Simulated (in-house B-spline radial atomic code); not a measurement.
# Ts⁴⁶⁺: ionisation energy by several methods

Aim: the ionisation energy of Ts⁴⁶⁺ by several methods, each as the difference of two self-consistent energies (Ts⁴⁶⁺ and the next ion, [Xe] 4f14 5d2).

Program: in-house B-spline radial atomic code version 1. Level of theory: scalar-relativistic (X2C), several functionals, spin-polarised, exact exchange averaged over the configuration; spherical all-electron atom at the radial basis limit. These are calculated values, not measurements, unless marked.

**1. What is computed**

| Property | Result |
| --- | --- |
| element | tennessine (Z = 117) |
| charge | +46 |
| electrons | 71 |
| configuration | [Xe] 4f14 5d3 |
| nucleus | Fermi, rms radius 6.129 fm |

Outer shells as boxes (Hund's rule):

[Xe] 4f14 5d3
```
[Xe] core
4f [↑↓][↑↓][↑↓][↑↓][↑↓][↑↓][↑↓]
5d [↑ ][↑ ][↑ ][  ][  ]
```

Where spins are not typed, each open shell is filled with up spins first.

The configuration is taken from the isoelectronic series, and need not be the lowest at this charge.

**2. M06-2X**

Input settings:

```ini
Z = 117
electrons = 71.0
configuration = [Xe] 4f14 5d3
hamiltonian = x2c
method = m062x
spin_polarised = True
nucleus = fermi
rms_radius = 6.128898200322215
mass_number = 294
atomic_mass = 294.21084
speed_of_light = 137.035999084
exact_exchange = averaged over the configuration
```

The run is started by

```
python run_scf.py task.json out
```

The settings of every run stand in task.json; they run in order.

Results of the run (chosen fields of its result record, rounded):

```text
{
  "status": "converged",
  "warnings": ["states collapsed into the nucleus by a negative tau potential were left out of the aufbau"],
  "scf [iteration, energy, orbital gradient]": [
    [1, -51910.3880388, 0.466],
    [2, -51910.4208907, 0.00438],
    [3, -51910.4209583, 0.00366],
    [4, -51910.4209826, 0.00318],
    [5, -51910.4210125, 0.00298],
    [6, -51910.421047, 0.00301],
    [7, -51910.4210804, 0.00295],
    [8, -51910.4210513, 0.00281],
    [9, -51910.4210158, 0.00238],
    [10, -51910.4183212, 0.0196],
    [11, -51910.4200555, 0.0066],
    [12, -51910.4207577, 0.00511],
    [13, -51910.4210292, 0.00831],
    [14, -51910.421102, 0.00577],
    [15, -51910.4210581, 0.00574],
    [16, -51910.4210586, 0.0102],
    [17, -51910.421128, 0.00419],
    [18, -51910.4210467, 0.00389],
    [19, -51910.4210591, 0.0029],
    [20, -51910.4211577, 0.00916],
    [21, -51910.4212227, 0.00873],
    [22, -51910.4212304, 0.00803],
    [23, -51910.4210841, 0.00864],
    [24, -51910.4212052, 0.00579],
    [25, -51910.4211916, 0.00412],
    [26, -51910.421203, 0.00411],
    [27, -51910.4212387, 0.00438],
    [28, -51910.4211942, 0.00543],
    [29, -51910.4156558, 0.0474],
    [30, -51910.421276, 0.00405],
    [31, -51910.4212863, 0.00432],
    [32, -51910.4212573, 0.00402],
    [33, -51910.4190899, 0.0168],
    [34, -51910.4165226, 0.0261],
    [35, -51910.4213322, 0.00483],
    [36, -51910.4213124, 0.00539],
    [37, -51910.4212216, 0.00705],
    [38, -51910.4210708, 0.0103],
    [39, -51910.4207376, 0.00963],
    [40, -51910.4212858, 0.00467],
    [41, -51910.4213125, 0.00324],
    [42, -51910.4213519, 0.00388],
    [43, -51910.421366, 0.00119],
    [44, -51910.4213639, 0.00165],
    [45, -51910.4213656, 0.00136],
    "... 9 more rows left out ..."
  ],
  "energy [hartree]": {"total": -51910.4213685, "kinetic": 78757.9072827, "nuclear": -143433.232191, "coulomb": 13481.5364488, "exact_exchange": -376.559303919, "xc": -340.073605486},
  "orbitals [hartree, bohr; first row names the columns]": [
    ["name", "occ", "eps", "<r>", "<r^2>", "<1/r>", "r_max"],
    ["1s up", 1.0, -8020.8204, 0.0078874, 9.686e-05, 270.88, 0.0034642],
    ["1s down", 1.0, -8020.8208, 0.0078874, 9.686e-05, 270.88, 0.0034642],
    ["2s up", 1.0, -1722.5555, 0.036412, 0.0016512, 68.899, 0.030966],
    ["2s down", 1.0, -1722.4926, 0.036411, 0.0016511, 68.9, 0.030965],
    ["2p up", 3.0, -1292.6421, 0.037828, 0.0017861, 35.265, 0.02855],
    ["2p down", 3.0, -1292.5615, 0.037827, 0.0017861, 35.266, 0.028549],
    ["3s up", 1.0, -514.27141, 0.098175, 0.011224, 22.548, 0.091619],
    ["3s down", 1.0, -514.21942, 0.098173, 0.011223, 22.549, 0.091619],
    ["3p up", 3.0, -399.78482, 0.10817, 0.01373, 13.895, 0.10037],
    ["3p down", 3.0, -399.73056, 0.10816, 0.013729, 13.896, 0.10037],
    ["3d up", 5.0, -327.19352, 0.10211, 0.012182, 11.733, 0.084373],
    ["3d down", 5.0, -327.11576, 0.10212, 0.012185, 11.732, 0.084388],
    ["4s up", 1.0, -193.54836, 0.20975, 0.04995, 9.2351, 0.20316],
    ["4s down", 1.0, -193.44567, 0.20973, 0.04994, 9.2367, 0.20316],
    ["4p up", 3.0, -155.78737, 0.23602, 0.063481, 6.3518, 0.22828],
    ["4p down", 3.0, -155.67169, 0.23598, 0.063462, 6.3529, 0.22828],
    ["4d up", 5.0, -128.35123, 0.24542, 0.069229, 5.4586, 0.23302],
    ["4d down", 5.0, -128.20058, 0.24537, 0.0692, 5.4594, 0.23306],
    ["5s up", 1.0, -92.979317, 0.3952, 0.17473, 4.3907, 0.39395],
    ["5s down", 1.0, -92.751947, 0.39475, 0.17433, 4.3987, 0.39387],
    ["5p up", 3.0, -78.564919, 0.44334, 0.22034, 3.3031, 0.44455],
    ["5p down", 3.0, -78.212304, 0.44282, 0.2199, 3.3094, 0.4442],
    ["4f up", 7.0, -105.80097, 0.23002, 0.060523, 5.053, 0.19386],
    ["4f down", 7.0, -105.71138, 0.22986, 0.060431, 5.0561, 0.19382],
    ["5d up", 3.0, -67.156264, 0.47638, 0.2559, 2.892, 0.47775]
  ],
  "sum_r [bohr^k]": {"-1": 1356.189, "1": 14.5682, "2": 4.697911},
  "radius_at_0.001 [bohr]": 1.117,
  "radius_enclosing_fraction [bohr]": {"0.5": 0.177, "0.9": 0.43, "0.99": 0.6661},
  "slater [hartree]": {
    "F0(5p up,5p up)": 2.0191,
    "F2(5p up,5p up)": 1.0702,
    "F0(5p up,5p down)": 2.0203,
    "F2(5p up,5p down)": 1.0705,
    "F0(5p up,5d up)": 1.9433,
    "F2(5p up,5d up)": 1.0129,
    "G1(5p up,5d up)": 1.2768,
    "G3(5p up,5d up)": 0.81436,
    "F0(5p down,5p down)": 2.0215,
    "F2(5p down,5p down)": 1.0707,
    "F0(5p down,5d up)": 1.9443,
    "F2(5p down,5d up)": 1.0129,
    "F0(5d up,5d up)": 1.8791,
    "F2(5d up,5d up)": 0.9811,
    "F4(5d up,5d up)": 0.68142
  },
  "ionisation_energy [hartree]": 67.5628974
}
```

It took 3.6 s on 1 thread, shared host.

The run also solves the next ion with the same method; the record keeps the difference, ionisation_energy. radius_at_0.001 is where the density falls to 0.001 electrons per bohr³. Meta-GGA runs start from a PBE run whose iterations are not counted.

Radial density 4πr²n(r) and radial functions P(r) = rR(r):

```csv
r (bohr),4πr²n,5p down,5d up
0.000992,154.0,0.0336,0.0002
0.00147,188.7,0.0543,0.0005
0.00217,216.9,0.0875,0.0012
0.00321,229.3,0.1410,0.0031
0.00474,216.9,0.2236,0.0079
0.00701,183.1,0.3438,0.0203
0.0104,156.7,0.4974,0.0510
0.0153,179.8,0.6362,0.1197
0.0226,239.0,0.6486,0.2621
0.0335,238.3,0.3501,0.5059
0.0495,190.4,-0.3068,0.7780
0.0731,235.1,-0.8487,0.7800
0.108,211.0,-0.3505,0.1011
0.160,167.6,0.9578,-0.9451
0.236,169.1,0.7266,-0.7853
0.349,71.57,-1.3033,0.9754
0.516,32.29,-1.6683,1.7156
0.763,2.746,-0.4656,0.6584
1.13,0.01263,-0.0248,0.0542
1.67,1.021e-06,-0.0002,0.0005
```

On the record's full grid the radial density has clear maxima near r = 0.0032, 0.028, 0.089, 0.19 bohr.

**3. ωB97X**

Settings: those of step 2 with these lines changed.

```diff
@@ -4,3 +4,3 @@
 hamiltonian = x2c
-method = m062x
+method = wb97x
 spin_polarised = True
```

From the record:

```text
{
  "status": "converged",
  "scf [iteration, energy, orbital gradient]": [
    [1, -51591.7841515, 11.3],
    [2, -51873.7477218, 3.57],
    [3, -51907.6019498, 1.26],
    [4, -51911.5610579, 0.434],
    [5, -51911.9755719, 0.134],
    [6, -51912.0388786, 0.00353],
    [7, -51912.038896, 5.4e-05],
    [8, -51912.038896, 2.37e-06],
    [9, -51912.038896, 9.06e-08]
  ],
  "energy [hartree]": {"total": -51912.038896, "kinetic": 78791.3865547, "nuclear": -143465.992511, "coulomb": 13481.2057191, "exact_exchange": -119.880243398, "xc": -598.758414982},
  "orbitals [hartree, bohr; first row names the columns]": [
    ["name", "occ", "eps", "<r>"],
    ["1s up", 1.0, -7999.7644, 0.0078902],
    ["1s down", 1.0, -7999.7643, 0.0078901],
    ["2s up", 1.0, -1716.6381, 0.036401],
    ["2s down", 1.0, -1716.571, 0.0364],
    ["2p up", 3.0, -1287.6597, 0.037828],
    ["2p down", 3.0, -1287.5898, 0.037827],
    ["3s up", 1.0, -511.72111, 0.098118],
    ["3s down", 1.0, -511.68663, 0.098117],
    ["3p up", 3.0, -397.50868, 0.10813],
    ["3p down", 3.0, -397.47351, 0.10813],
    ["3d up", 5.0, -325.24161, 0.10211],
    ["3d down", 5.0, -325.18047, 0.10211],
    ["4s up", 1.0, -192.30345, 0.20962],
    ["4s down", 1.0, -192.23548, 0.20965],
    ["4p up", 3.0, -154.71658, 0.23581],
    ["4p down", 3.0, -154.66145, 0.2358],
    ["4d up", 5.0, -127.45342, 0.24528],
    ["4d down", 5.0, -127.37973, 0.24522],
    ["5s up", 1.0, -92.353359, 0.39581],
    ["5s down", 1.0, -92.08008, 0.39503],
    ["5p up", 3.0, -78.24167, 0.4437],
    ["5p down", 3.0, -77.882545, 0.44318],
    ["4f up", 7.0, -105.14559, 0.23002],
    ["4f down", 7.0, -105.08538, 0.22991],
    ["5d up", 3.0, -66.965166, 0.47609]
  ],
  "sum_r [bohr^k]": {"-1": 1356.625, "1": 14.56756, "2": 4.696177},
  "ionisation_energy [hartree]": 67.5479774
}
```

Run time: 1.4 s. Hardware: 1 thread, shared host.

**4. B3LYP**

Settings: those of step 3 with these lines changed.

```diff
@@ -4,3 +4,3 @@
 hamiltonian = x2c
-method = wb97x
+method = b3lyp
 spin_polarised = True
```

From the record:

```text
{
  "status": "converged",
  "scf [iteration, energy, orbital gradient]": [
    [1, -51587.1789843, 11.2],
    [2, -51868.5692799, 3.55],
    [3, -51902.8743283, 1.26],
    [4, -51906.8711231, 0.429],
    [5, -51907.28377, 0.136],
    [6, -51907.3483481, 0.00356],
    [7, -51907.3483656, 3.17e-05],
    [8, -51907.3483656, 2.43e-06],
    [9, -51907.3483656, 2.95e-08]
  ],
  "energy [hartree]": {"total": -51907.3483656, "kinetic": 78767.2478335, "nuclear": -143440.946636, "coulomb": 13480.3643841, "exact_exchange": -139.470185529, "xc": -574.543762146},
  "orbitals [hartree, bohr; first row names the columns]": [
    ["name", "occ", "eps", "<r>"],
    ["1s up", 1.0, -8001.5215, 0.007891],
    ["1s down", 1.0, -8001.5209, 0.007891],
    ["2s up", 1.0, -1717.1884, 0.036404],
    ["2s down", 1.0, -1717.1188, 0.036403],
    ["2p up", 3.0, -1288.2255, 0.037827],
    ["2p down", 3.0, -1288.1521, 0.037826],
    ["3s up", 1.0, -511.94142, 0.098121],
    ["3s down", 1.0, -511.90568, 0.09812],
    ["3p up", 3.0, -397.70208, 0.10813],
    ["3p down", 3.0, -397.66535, 0.10812],
    ["3d up", 5.0, -325.36505, 0.1021],
    ["3d down", 5.0, -325.30179, 0.10211],
    ["4s up", 1.0, -192.35916, 0.20964],
    ["4s down", 1.0, -192.2822, 0.20967],
    ["4p up", 3.0, -154.75441, 0.2358],
    ["4p down", 3.0, -154.68705, 0.23578],
    ["4d up", 5.0, -127.44835, 0.24528],
    ["4d down", 5.0, -127.36012, 0.24521],
    ["5s up", 1.0, -92.284509, 0.3958],
    ["5s down", 1.0, -92.004604, 0.3951],
    ["5p up", 3.0, -78.14922, 0.44391],
    ["5p down", 3.0, -77.788665, 0.44354],
    ["4f up", 7.0, -105.0951, 0.23004],
    ["4f down", 7.0, -105.02691, 0.22991],
    ["5d up", 3.0, -66.861713, 0.47695]
  ],
  "sum_r [bohr^k]": {"-1": 1356.307, "1": 14.5718, "2": 4.701372},
  "ionisation_energy [hartree]": 67.5518845
}
```

It took 0.54 s on 1 thread, shared host.

**5. Results**

| method | rung | total energy (hartree) | ΔSCF (eV) | −ε highest (eV) |
| --- | --- | --- | --- | --- |
| M06-2X | global hybrid | -51910.4214 | 1838.48 | 1827.42 (5d up) |
| B3LYP | global hybrid | -51907.3484 | 1838.18 | 1819.40 (5d up) |
| ωB97X | range-separated hybrid | -51912.0389 | 1838.07 | 1822.22 (5d up) |

What this shows: For the ionisation energy the methods span 0.41 eV, from ωB97X (1838.07 eV) to M06-2X (1838.48 eV), which is 0.022 % of the mean. No tabulated value is at hand. Relativistic terms that a run leaves out are large in so heavy an atom.

What each method cost (CPU seconds, one thread, shared host; runs marked * also made radial tables):

| method | CPU time |
| --- | --- |
| B3LYP | 0.54 s |
| ωB97X | 1.4 s |
| M06-2X* | 3.6 s |
